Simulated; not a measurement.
# SrTi2: a trial structure relaxed

Aim: relax SrTi2 from this start, cubic Laves (C15) type (Fd-3m, No. 227), and see where it ends.

Computed with an electronic-structure code (DFT PBE, scalar-relativistic, plane waves, PAW, unless a step's input says otherwise).

## Step 1: The structure to begin with

It takes space group Fd-3m (No. 227, cubic). The conventional cell has a = 7.924 Å, b = 7.924 Å, c = 7.924 Å, α = 90.00°, β = 90.00°, γ = 90.00°. Sr (site symmetry -43m) has 12 Ti at 3.28 Å and 4 Sr at 3.43 Å as nearest neighbours. Ti (site symmetry -3m) is surrounded by 6 Ti at 2.80 Å.

Coordinates:

```
Sr Ti
1.0
     0.00000    3.96181    3.96181
     3.96181    0.00000    3.96181
     3.96181    3.96181    0.00000
Sr Ti
2 4
Cartesian
  0.0000 0.0000 0.0000
  1.9809 1.9809 1.9809
  4.9523 4.9523 4.9523
  4.9523 2.9714 2.9714
  2.9714 2.9714 4.9523
  2.9714 4.9523 2.9714
```

## Step 2: Probe: one point at the start

Contents of input.yaml:

```yaml
crystal:
  lattice:
    - [0.0, 3.9618054785, 3.9618054785]
    - [3.9618054785, 0.0, 3.9618054785]
    - [3.9618054785, 3.9618054785, 0.0]
  atoms:
    - { symbol: Sr, position: [0.0, 0.0, 0.0] }
    - { symbol: Sr, position: [0.25, 0.25, 0.25] }
    - { symbol: Ti, position: [0.625, 0.625, 0.625] }
    - { symbol: Ti, position: [0.125, 0.625, 0.625] }
    - { symbol: Ti, position: [0.625, 0.625, 0.125] }
    - { symbol: Ti, position: [0.625, 0.125, 0.625] }
basis:
  ecutwfc: 420
kpoints:
  mp_grid: { grid: [4, 4, 4] }
hamiltonian:
  xc: pbe
scf:
  occupations: { method: gaussian, width: 0.1 }
  lower_state_search: "off"
output:
  forces: true
  stress: true
  eigenvalues: true
```

On the command line:

```
$ dft run input.yaml --threads 1 --pin off --max-ram 2560MiB --backend cpu --events-out ev --progress --plain --runs-dir out
```

The log of the run (excerpt; [...] marks lines left out):

```text
Warning: RAYON_NUM_THREADS=1 ignored (pool sized by the plan → 1); use --threads N
[...]
Pseudopotentials: kind: paw
Pseudopotential: Sr, paw, valence charge 10, recommended cutoff 420 eV (normal), Sr.paw
Pseudopotential: Ti, paw, valence charge 12, recommended cutoff 420 eV (normal), Ti.paw
Functional definition: PBE
[...]
Crystal: 6 atoms, lattice volume = 124.368 Å³
Basis set: ecut = 420 eV, 2421 PW (Γ), exchange–correlation on 80×80×80 points (8 copies of the dense FFT grid, shifted against one another)
Bands: 41, of which v1, the nominal top of the filled ones, is band 34 counted from 1 (33 counted from 0)
Symmetry: 48 space group operations
Space group: Fd-3m (ITA 227), of the structure as read, at distance tolerance 5.0e-5 Å
k-points: 8 of 64
[...]
SCF iter   1: F=—  HF=-17081.693305 eV  |F-HF|=—  |Δ(HF+E_count)|=         —  Δρ=1.64e-2  dr2=7.52e-1  ethr=1.77e-3  ⟨swp⟩=6.8  Hψ=1508  notcnv=0
[...]
SCF iter   8: F=-17081.568942 eV  HF=-17081.568942 eV  |F-HF|=1.52e-9  |Δ(HF+E_count)|=   1.59e-7  Δρ=1.86e-6  dr2=4.73e-9  ethr=1.47e-10  ⟨swp⟩=9.5  Hψ=1305  notcnv=0
[...]
SCF converged after 8 iterations
Free energy (F): -17081.568942 eV
[...]
E sigma→0 (E₀):  -17081.520495 eV
Entropy (-TS):   -0.096894 eV (-16.149 meV/atom)
Fermi energy:    12.473325 eV
[...]
--- Forces (eV/Å), atoms counted from 1 ---
  atom   1  Sr     0.00000000    -0.00000000    -0.00000000
  atom   2  Sr    -0.00000000     0.00000000     0.00000000
  atom   3  Ti     0.00000000    -0.00000000    -0.00000000
  atom   4  Ti     0.00000000     0.00000000     0.00000000
  atom   5  Ti     0.00000000    -0.00000000     0.00000000
  atom   6  Ti     0.00000000    -0.00000000     0.00000000
[...]
--- Stress (GPa, compression-positive) ---
       14.353430      -0.000000       0.000000
       -0.000000      14.353430       0.000000
       -0.000000      -0.000000      14.353430
  P = ⅓ Tr σ = 14.3534 GPa (143.534 kbar)
--- Band table (eV; the first three rows and the last of 8) ---
[...]
```

Run time: 3.8 s. Hardware: 1 thread of Arm Neoverse V1, shared host; peak memory 0.37 GiB.

From the probe: pressure 14.4 GPa, largest force 0.00 eV/Å, gap on this mesh none (metal). Stress or forces are large, so a loose relaxation on a coarse mesh comes first.

## Step 3: Rough relaxation on the coarse mesh

Edit input.yaml of step 2 so:

```diff
@@ -25 +25,6 @@
   eigenvalues: true
+relax:
+  adjacent_minimum: "off"
+  f_tol: 0.04
+  max_steps: 70
+  cell: { stress_tol: 0.4 }
```

On the command line:

```
$ dft run input.yaml --threads 1 --pin off --max-ram 2560MiB --backend cpu --events-out ev --progress --plain --runs-dir out
```

The log of the run:

```text
Warning: RAYON_NUM_THREADS=1 ignored (pool sized by the plan → 1); use --threads N
Engine: dft, aarch64-unknown-linux-gnu
Pseudopotentials: kind: paw
Pseudopotential: Sr, paw, valence charge 10, recommended cutoff 420 eV (normal), Sr.paw
Pseudopotential: Ti, paw, valence charge 12, recommended cutoff 420 eV (normal), Ti.paw
Functional definition: PBE
  parameter kappa = 0.804
  parameter beta = 0.06672455060314922
  exchange = pbe_x(kappa = kappa, mu = beta*pi^2/3)
  correlation = pbe_c(beta = beta)
Crystal: 6 atoms, lattice volume = 124.368 Å³
Basis set: ecut = 420 eV, 2421 PW (Γ), exchange–correlation on 80×80×80 points (8 copies of the dense FFT grid, shifted against one another)
Bands: 41, of which v1, the nominal top of the filled ones, is band 34 counted from 1 (33 counted from 0)
Symmetry: 48 space group operations
Space group: Fd-3m (ITA 227), of the structure as read, at distance tolerance 5.0e-5 Å
k-points: 8 of 64
Non-local potential: Sr, projectors of the file, l = 0: 3, l = 1: 2, l = 2: 2
Non-local potential: Ti, projectors of the file, l = 0: 3, l = 1: 2, l = 2: 3, l = 3: 1
PAW form: soft (Blöchl's): semilocal exchange-correlation on the pseudo side does not see the compensation charge
PAW one-centre angular grid: Sr, 110 points (default); XC on 64 Gauss nodes
PAW one-centre angular grid: Ti, 590 points (default); XC on 64 Gauss nodes
Initial density: superposition of atomic densities (neutral atoms: chi_scale 0, normalization atom), corrected by the library's trained network
Initial wavefunctions: pseudopotential atomic-orbital guess
Functional: x = pbe(κ = 0.804, μ = 0.2195149727645171), c = pbe(β = 0.06672455060314922)
SCF iter   1: F=—  HF=-17081.693305 eV  |F-HF|=—  |Δ(HF+E_count)|=         —  Δρ=1.64e-2  dr2=7.52e-1  ethr=1.77e-3  ⟨swp⟩=6.8  Hψ=1508  notcnv=0
preconditioner: auto → Kerker (q_TF=auto, 2.467 Å⁻¹)  [metal: Δε(μ)=0.074 eV  Ē_g=7.647 eV  σ=0.100 eV  W_gap=0.36  n_scr=26 (ndim 8)  ℏωp=18.8 eV  f_vac=0.000  D(μ)=17.60/eV (n_scr^D=282)]
SCF iter   2: F=—  HF=-17081.590453 eV  |F-HF|=—  |Δ(HF+E_count)|=   1.03e-1  Δρ=5.63e-3  dr2=1.21e-1  ethr=1.11e-3  ⟨swp⟩=2.9  Hψ=516  notcnv=0  defer=5
SCF iter   3: F=—  HF=-17081.569729 eV  |F-HF|=—  |Δ(HF+E_count)|=   2.07e-2  Δρ=1.74e-3  dr2=7.19e-3  ethr=1.79e-4  ⟨swp⟩=2.2  Hψ=408  notcnv=0  defer=5
SCF iter   4: F=—  HF=-17081.568932 eV  |F-HF|=—  |Δ(HF+E_count)|=   7.97e-4  Δρ=6.57e-4  dr2=4.17e-4  ethr=1.06e-5  ⟨swp⟩=2.0  Hψ=412  notcnv=0  defer=5
SCF iter   5: F=—  HF=-17081.568925 eV  |F-HF|=—  |Δ(HF+E_count)|=   7.11e-6  Δρ=1.24e-4  dr2=2.86e-5  ethr=6.13e-7  ⟨swp⟩=2.1  Hψ=447  notcnv=0  defer=5
SCF iter   6: F=—  HF=-17081.568942 eV  |F-HF|=—  |Δ(HF+E_count)|=   1.75e-5  Δρ=3.17e-5  dr2=1.50e-6  ethr=4.20e-8  ⟨swp⟩=2.1  Hψ=440  notcnv=0  defer=5
SCF iter   7: F=—  HF=-17081.568942 eV  |F-HF|=—  |Δ(HF+E_count)|=   1.62e-7  Δρ=8.87e-6  dr2=1.30e-7  ethr=2.21e-9  ⟨swp⟩=3.4  Hψ=678  notcnv=0  defer=4
SCF iter   8: F=-17081.568942 eV  HF=-17081.568942 eV  |F-HF|=1.52e-9  |Δ(HF+E_count)|=   1.59e-7  Δρ=1.86e-6  dr2=4.73e-9  ethr=1.47e-10  ⟨swp⟩=9.5  Hψ=1305  notcnv=0
SCF 1 converged in 8 iterations: F = -17081.568942 eV  dr2 = 4.73e-9
relax step   1: F+E_penalty+E_count = -17081.56894197 eV  Δ(F+E_penalty+E_count) = +0.000e0 eV  max|allowed force component| = 1.311e-17 eV/Å  Δτ_max = 0.0000 Å  P = +14.353 GPa  Ω = 124.368 Å³  (8 SCF iters, dr2 threshold 1.00e-7 eV, accepted)
Crystal: 6 atoms, lattice volume = 143.458 Å³
Basis set: ecut = 420 eV, 2741 PW (Γ), exchange–correlation on 80×80×80 points (8 copies of the dense FFT grid, shifted against one another)
Initial density: handed on by an earlier stage of this run
Initial wavefunctions: those handed on with the density
iter 1 solved again at ethr=8.33e-5 eV; its pass at ethr=3.10e-3 eV (dr2=5.67e-2 eV) is discarded
SCF iter   1: F=—  HF=-17082.665518 eV  |F-HF|=—  |Δ(HF+E_count)|=         —  Δρ=5.54e-3  dr2=5.64e-2  ethr=8.33e-5  ⟨swp⟩=1.2  Hψ=1816  notcnv=0
preconditioner: auto → Kerker (q_TF=auto, 2.409 Å⁻¹)  [metal: Δε(μ)=0.071 eV  Ē_g=7.530 eV  σ=0.100 eV  W_gap=0.36  n_scr=26 (ndim 8)  ℏωp=17.5 eV  f_vac=0.000  D(μ)=22.05/eV (n_scr^D=338)]
SCF iter   2: F=—  HF=-17082.662419 eV  |F-HF|=—  |Δ(HF+E_count)|=   3.10e-3  Δρ=3.10e-3  dr2=2.08e-2  ethr=8.30e-5  ⟨swp⟩=1.0  Hψ=328  notcnv=0
SCF iter   3: F=—  HF=-17082.659718 eV  |F-HF|=—  |Δ(HF+E_count)|=   2.70e-3  Δρ=4.75e-4  dr2=3.61e-4  ethr=3.06e-5  ⟨swp⟩=2.0  Hψ=454  notcnv=0
SCF iter   4: F=—  HF=-17082.659752 eV  |F-HF|=—  |Δ(HF+E_count)|=   3.41e-5  Δρ=1.82e-4  dr2=7.50e-5  ethr=5.31e-7  ⟨swp⟩=2.4  Hψ=453  notcnv=0
SCF iter   5: F=—  HF=-17082.659736 eV  |F-HF|=—  |Δ(HF+E_count)|=   1.67e-5  Δρ=4.89e-5  dr2=5.98e-6  ethr=1.10e-7  ⟨swp⟩=2.0  Hψ=394  notcnv=0
SCF iter   6: F=-17082.659735 eV  HF=-17082.659735 eV  |F-HF|=4.32e-8  |Δ(HF+E_count)|=   1.95e-7  Δρ=1.56e-5  dr2=2.64e-7  ethr=8.82e-10  ⟨swp⟩=5.9  Hψ=1658  notcnv=0
the search or the solves at the SCF's close seem to have found levels that the self-consistency loop had missed (the run counts 1). By its estimate they hold under 1e-12 electrons; where the run keeps them, the occupations were computed again with them
SCF 2 converged in 6 iterations: F = -17082.659735 eV  dr2 = 2.64e-7
relax step   2: F+E_penalty+E_count = -17082.65973537 eV  Δ(F+E_penalty+E_count) = -1.091e0 eV  max|allowed force component| = 1.064e-16 eV/Å  Δτ_max = 0.0000 Å  P = +4.613 GPa  Ω = 143.458 Å³  energy of the carried Pulay correction = -1.055e-3 eV  (6 SCF iters, dr2 threshold 6.00e-7 eV, accepted)
Crystal: 6 atoms, lattice volume = 154.678 Å³
Basis set: ecut = 420 eV, 2975 PW (Γ), exchange–correlation on 80×80×80 points (8 copies of the dense FFT grid, shifted against one another)
iter 1 solved again at ethr=1.15e-5 eV; its pass at ethr=3.10e-3 eV (dr2=7.82e-3 eV) is discarded
SCF iter   1: F=—  HF=-17082.831674 eV  |F-HF|=—  |Δ(HF+E_count)|=         —  Δρ=2.12e-3  dr2=8.22e-3  ethr=1.15e-5  ⟨swp⟩=2.0  Hψ=1816  notcnv=0
preconditioner: auto → Kerker (q_TF=auto, 2.379 Å⁻¹)  [metal: Δε(μ)=0.030 eV  Ē_g=1.602 eV  σ=0.100 eV  W_gap=0.16  n_scr=26 (ndim 8)  ℏωp=13.4 eV  f_vac=0.000  D(μ)=22.38/eV (n_scr^D=338)]
SCF iter   2: F=—  HF=-17082.830596 eV  |F-HF|=—  |Δ(HF+E_count)|=   1.08e-3  Δρ=1.13e-3  dr2=2.65e-3  ethr=1.15e-5  ⟨swp⟩=1.5  Hψ=332  notcnv=0
SCF iter   3: F=—  HF=-17082.830341 eV  |F-HF|=—  |Δ(HF+E_count)|=   2.56e-4  Δρ=2.19e-4  dr2=2.55e-4  ethr=3.89e-6  ⟨swp⟩=2.0  Hψ=399  notcnv=0
SCF iter   4: F=—  HF=-17082.830334 eV  |F-HF|=—  |Δ(HF+E_count)|=   6.65e-6  Δρ=9.83e-5  dr2=1.59e-5  ethr=3.76e-7  ⟨swp⟩=2.0  Hψ=406  notcnv=0
SCF iter   5: F=—  HF=-17082.830333 eV  |F-HF|=—  |Δ(HF+E_count)|=   1.04e-6  Δρ=3.43e-5  dr2=4.03e-6  ethr=2.34e-8  ⟨swp⟩=2.9  Hψ=653  notcnv=0
SCF iter   6: F=-17082.830333 eV  HF=-17082.830333 eV  |F-HF|=6.60e-8  |Δ(HF+E_count)|=   4.01e-7  Δρ=1.25e-5  dr2=2.53e-7  ethr=8.82e-10  ⟨swp⟩=6.1  Hψ=1565  notcnv=0
SCF 3 converged in 6 iterations: F = -17082.830333 eV  dr2 = 2.53e-7
relax step   3: F+E_penalty+E_count = -17082.83033260 eV  Δ(F+E_penalty+E_count) = -1.706e-1 eV  max|allowed force component| = 2.698e-17 eV/Å  Δτ_max = 0.0000 Å  P = +0.433 GPa  Ω = 154.678 Å³  energy of the carried Pulay correction = -1.609e-3 eV  (6 SCF iters, dr2 threshold 6.00e-7 eV, accepted)
Crystal: 6 atoms, lattice volume = 155.940 Å³
Basis set: ecut = 420 eV, 3071 PW (Γ), exchange–correlation on 80×80×80 points (8 copies of the dense FFT grid, shifted against one another)
iter 1 solved again at ethr=1.25e-7 eV; its pass at ethr=3.10e-3 eV (dr2=8.50e-5 eV) is discarded
SCF iter   1: F=—  HF=-17082.832049 eV  |F-HF|=—  |Δ(HF+E_count)|=         —  Δρ=2.47e-4  dr2=1.08e-4  ethr=1.25e-7  ⟨swp⟩=3.0  Hψ=1827  notcnv=0
preconditioner: auto → Kerker (q_TF=auto, 2.376 Å⁻¹)  [metal: Δε(μ)=0.021 eV  Ē_g=1.600 eV  σ=0.100 eV  W_gap=0.12  n_scr=26 (ndim 8)  ℏωp=13.3 eV  f_vac=0.000  D(μ)=22.50/eV (n_scr^D=338)]
SCF iter   2: F=—  HF=-17082.832046 eV  |F-HF|=—  |Δ(HF+E_count)|=   2.96e-6  Δρ=1.14e-4  dr2=2.54e-5  ethr=1.25e-7  ⟨swp⟩=2.0  Hψ=388  notcnv=0
SCF iter   3: F=—  HF=-17082.832043 eV  |F-HF|=—  |Δ(HF+E_count)|=   2.95e-6  Δρ=3.15e-5  dr2=3.78e-6  ethr=3.74e-8  ⟨swp⟩=2.0  Hψ=370  notcnv=0
iter 4 did not close the SCF: its close was put off for the readings that it lacked (scf_convergence_deferred on its scf_iter line)
SCF iter   4: F=-17082.832042 eV  HF=-17082.832042 eV  |F-HF|=1.55e-7  |Δ(HF+E_count)|=   3.51e-7  Δρ=9.46e-6  dr2=2.99e-7  ethr=5.56e-9  ⟨swp⟩=2.0  Hψ=398  notcnv=0
iter 5 did not close the SCF: its close was put off for the readings that it lacked (scf_convergence_deferred on its scf_iter line)
SCF iter   5: F=-17082.832042 eV  HF=-17082.832042 eV  |F-HF|=6.05e-9  |Δ(HF+E_count)|=   2.61e-8  Δρ=3.51e-6  dr2=2.11e-8  ethr=4.40e-10  ⟨swp⟩=2.0  Hψ=399  notcnv=0
SCF iter   6: F=-17082.832042 eV  HF=-17082.832042 eV  |F-HF|=3.82e-10  |Δ(HF+E_count)|=   1.52e-9  Δρ=7.72e-7  dr2=1.11e-9  ethr=3.10e-11  ⟨swp⟩=2.0  Hψ=1083  notcnv=0
SCF 4 converged in 6 iterations: F = -17082.832042 eV  dr2 = 1.11e-9
relax step   4: F+E_penalty+E_count = -17082.83204230 eV  Δ(F+E_penalty+E_count) = -1.710e-3 eV  max|allowed force component| = 3.238e-17 eV/Å  Δτ_max = 0.0000 Å  P = +0.019 GPa  Ω = 155.940 Å³  energy of the carried Pulay correction = -1.668e-3 eV  (6 SCF iters, dr2 threshold 4.68e-7 eV, accepted)
Basis set: ecut = 420 eV, 3071 PW (Γ), exchange–correlation on 90×90×90 points (8 copies of the dense FFT grid, shifted against one another)
Initial wavefunctions: pseudopotential atomic-orbital guess (no wavefunctions were taken with the density)
iter 1 solved again at ethr=2.04e-6 eV; its pass at ethr=3.10e-3 eV (dr2=1.39e-3 eV) is discarded
SCF iter   1: F=—  HF=-17082.844407 eV  |F-HF|=—  |Δ(HF+E_count)|=         —  Δρ=4.79e-4  dr2=1.93e-5  ethr=2.04e-6  ⟨swp⟩=4.1  Hψ=2456  notcnv=0
preconditioner: auto → Kerker (q_TF=auto, 2.376 Å⁻¹)  [metal: Δε(μ)=0.020 eV  Ē_g=1.600 eV  σ=0.100 eV  W_gap=0.11  n_scr=26 (ndim 8)  ℏωp=13.3 eV  f_vac=0.000  D(μ)=22.51/eV (n_scr^D=338)]
SCF iter   2: F=—  HF=-17082.845144 eV  |F-HF|=—  |Δ(HF+E_count)|=   7.36e-4  Δρ=2.47e-4  dr2=1.28e-5  ethr=2.84e-8  ⟨swp⟩=2.0  Hψ=619  notcnv=0
SCF iter   3: F=—  HF=-17082.845390 eV  |F-HF|=—  |Δ(HF+E_count)|=   2.46e-4  Δρ=3.52e-5  dr2=3.34e-7  ethr=1.88e-8  ⟨swp⟩=3.0  Hψ=630  notcnv=0
SCF iter   4: F=—  HF=-17082.845502 eV  |F-HF|=—  |Δ(HF+E_count)|=   1.12e-4  Δρ=6.06e-6  dr2=3.13e-8  ethr=4.91e-10  ⟨swp⟩=2.0  Hψ=559  notcnv=0
SCF iter   5: F=—  HF=-17082.845502 eV  |F-HF|=—  |Δ(HF+E_count)|=   2.62e-8  Δρ=1.97e-6  dr2=5.04e-9  ethr=4.60e-11  ⟨swp⟩=2.0  Hψ=391  notcnv=0
SCF iter   6: F=-17082.845502 eV  HF=-17082.845502 eV  |F-HF|=1.20e-10  |Δ(HF+E_count)|=  5.82e-10  Δρ=4.95e-7  dr2=3.13e-10  ethr=5.65e-12  ⟨swp⟩=5.0  Hψ=1026  notcnv=0
SCF 5 converged in 6 iterations: F = -17082.845502 eV  dr2 = 3.13e-10
relax step   5: F+E_penalty+E_count = -17082.84550235 eV  Δ(F+E_penalty+E_count) = -1.346e-2 eV  max|allowed force component| = 3.084e-17 eV/Å  Δτ_max = 0.0000 Å  P = +0.259 GPa  Ω = 155.940 Å³  stress off target by 2.59e-1 GPa  SCF on the basis re-selected at this cell (its energy is not comparable with the rows above)  (6 SCF iters)
basis re-selected at this cell: Δ(F+E_penalty+E_count) = -1.346e-2 eV, ΔP = +0.241 GPa vs the last step (what re-selecting the basis moved, of the pressure what is left beyond the Pulay correction that the steps carried, after the strain that the cell walked since its last selection, with what the two solves' SCF thresholds leave and, on support functions, any second-order correction that the steps lacked; it is no measure of the basis error at this ecutwfc). The dense FFT grid was sized anew with the basis: this SCF ran on 45×45×45 points, the steps before it on 40×40×40, so part of this shift can come from that change (see relax.cell in the input reference). This SCF's stress stands 2.59e-1 GPa from its target on what of the cell is left free (relax.cell.stress_tol is 4.00e-1 GPa) and its largest allowed force component is 3.08e-17 eV/Å (relax.f_tol is 4.00e-2 eV/Å): within both
SCF converged after 6 iterations
Free energy (F): -17082.845502 eV
Harris-Foulkes:  -17082.845502 eV  (|F-HF|=1.20e-10)
Internal energy: -17082.732983 eV  (E = F + TS)
E sigma→0 (E₀):  -17082.789243 eV
Entropy (-TS):   -0.112520 eV (-18.753 meV/atom)
Fermi energy:    9.500778 eV
--- Per-component energies (eV) ---
  E_band       = -970.548788
  E_kinetic    = 1573.969529
  E_local      = -5499.704486  (includes V_loc(G=0)·N_el)
  E_nonlocal   = 444.580215
  E_hartree    = 2040.846960
  E_xc         = -730.590298
  E_vxc        = -803.833901  (∫ρ·V_xc dr)
  E_paw        = -9581.310402  (= ΣΔE_a)
  E_vpaw       = -767.253857  (= ΣTr[D̂ρ^β])
  E_aug_tail   = 0.000476  (compensation charges beyond the density's cutoff)
  E_ewald      = -5330.524978
  E_smearing   = -0.112520  (= −TS)
  E_closure    = -0.000000  (closes the sum)
  Σ components = -17082.845502   (vs F -17082.845502, Δ=0.00e0)
--- Forces (eV/Å), atoms counted from 1 ---
  atom   1  Sr     0.00000000     0.00000000     0.00000000
  atom   2  Sr    -0.00000000    -0.00000000    -0.00000000
  atom   3  Ti     0.00000000    -0.00000000     0.00000000
  atom   4  Ti    -0.00000000     0.00000000    -0.00000000
  atom   5  Ti    -0.00000000     0.00000000    -0.00000000
  atom   6  Ti     0.00000000    -0.00000000     0.00000000
  max |Σ_I F_I| component: 1.39e-17 eV/Å
--- Stress (GPa, compression-positive) ---
        0.259118      -0.000000       0.000000
        0.000000       0.259118       0.000000
        0.000000       0.000000       0.259118
  P = ⅓ Tr σ = 0.2591 GPa (2.591 kbar)
--- Band table (eV; the first three rows and the last of 8) ---
  k-point 0: bands = ["-47.3483", "-47.2978", "-47.2978", "-47.2978", "-25.4875", "-25.4240", "-23.7437", "-23.6956", "-23.6956", "-23.6956", "-23.6699", "-23.6699", "-23.5375", "-23.5375", "-23.5375", "-23.3691", "-23.3691", "-23.3691", "-7.6797", "-7.6797", "-7.6797", "-7.4557", "-7.4557", "-7.4557", "4.5055", "7.7653", "8.1103", "8.1103", "8.1103", "8.9637", "8.9637", "8.9637", "9.3649", "9.3649", "10.0572", "10.0572", "10.1082", "10.1082", "10.1082", "10.5700", "11.2035"]
  k-point 1: bands = ["-47.3430", "-47.3031", "-47.2978", "-47.2978", "-25.4816", "-25.4307", "-23.7185", "-23.6856", "-23.6856", "-23.6748", "-23.6572", "-23.6572", "-23.5557", "-23.5557", "-23.5374", "-23.4160", "-23.3741", "-23.3741", "-7.6919", "-7.6919", "-7.6802", "-7.4614", "-7.4425", "-7.4425", "4.9901", "7.5931", "8.1137", "8.1137", "8.1845", "8.5888", "9.1193", "9.1193", "9.4456", "9.4456", "9.7170", "9.8398", "9.8398", "10.0468", "10.0486", "10.0486", "11.2174"]
  k-point 2: bands = ["-47.3357", "-47.3105", "-47.2978", "-47.2978", "-25.4733", "-25.4398", "-23.7095", "-23.6818", "-23.6818", "-23.6171", "-23.6171", "-23.6094", "-23.5954", "-23.5954", "-23.5374", "-23.4913", "-23.3788", "-23.3788", "-7.7029", "-7.7029", "-7.6885", "-7.4587", "-7.4307", "-7.4307", "6.0183", "6.5388", "8.1300", "8.1300", "8.1463", "8.8556", "9.2863", "9.3373", "9.3373", "9.6047", "9.6352", "9.6352", "9.6894", "9.6894", "9.7671", "9.7671", "11.1789"]
  k-point 7: bands = ["-47.3231", "-47.3231", "-47.2978", "-47.2978", "-25.4569", "-25.4569", "-23.6660", "-23.6660", "-23.6582", "-23.6582", "-23.6089", "-23.6089", "-23.5849", "-23.5849", "-23.5362", "-23.5362", "-23.3934", "-23.3934", "-7.7350", "-7.7350", "-7.5703", "-7.5703", "-7.4029", "-7.4029", "6.7801", "6.7801", "7.6167", "7.6167", "8.7304", "8.7304", "9.1426", "9.1426", "9.3530", "9.3530", "9.4534", "9.4534", "9.8437", "9.8437", "10.0462", "10.0462", "10.4155"]
--- Relaxed structure (4 steps of the walk, 4 accepted, 1 SCFs on fresh bases) ---
  F+E_penalty+E_count = -17082.84550235 eV   max|allowed force component| = 3.084e-17 eV/Å   (the final SCF, on the basis selected at the relaxed cell)
  cell:  # Å, volume = 155.9399 Å³
    - [-4.45845052878364e-34, 4.272109504114094, 4.272109504114094]
    - [4.272109504114094, -3.566760423026913e-34, 4.272109504114094]
    - [4.272109504114094, 4.272109504114094, 1.0222590140996777e-33]
  atoms:
    - { symbol: Sr, position: [-1.7432773184848206e-34, 1.8302057970694477e-34, 2.1001429870917955e-34] }
    - { symbol: Sr, position: [0.25, 0.25, 0.25] }
    - { symbol: Ti, position: [0.6249999999999999, 0.6249999999999999, 0.6249999999999999] }
    - { symbol: Ti, position: [0.125, 0.6249999999999999, 0.6249999999999998] }
    - { symbol: Ti, position: [0.6249999999999999, 0.6249999999999999, 0.125] }
    - { symbol: Ti, position: [0.6249999999999999, 0.125, 0.6249999999999998] }
```

It took 19 s on 1 thread of Arm Neoverse V1, shared host; peak memory 0.42 GiB.

Step by step:

```
step  E - E(step 1) (eV/cell)  largest force component (eV/Å)  pressure (GPa)  volume (Å³)
   1                   0.0000                          0.0000           14.35       124.37
   2                  -1.0908                          0.0000            4.61       143.46
   3                  -1.2614                          0.0000            0.43       154.68
   4                  -1.2631                          0.0000            0.02       155.94
   5                  -1.2766                          0.0000            0.26       155.94
```

Step 1 is the start. Step 5 repeats the geometry before it on a plane-wave basis chosen anew for that cell, so its energy need not be comparable with the rows above.

Lengths and angles in the start's conventional setting:

|  | before | after | change |
| --- | --- | --- | --- |
| a (Å) | 7.924 | 8.544 | +7.8 % |
| b (Å) | 7.924 | 8.544 | +7.8 % |
| c (Å) | 7.924 | 8.544 | +7.8 % |
| volume (Å³/atom) | 20.73 | 25.99 | +25.4 % |
| shortest distance (Å) | 2.801 | 3.021 | +7.8 % |
| space group (0.01 Å) | Fd-3m | Fd-3m | same |

Forces and stress were held to the start's 48 operations: a distortion of lower symmetry was not tested.

(Continued in part 2 of 2.)
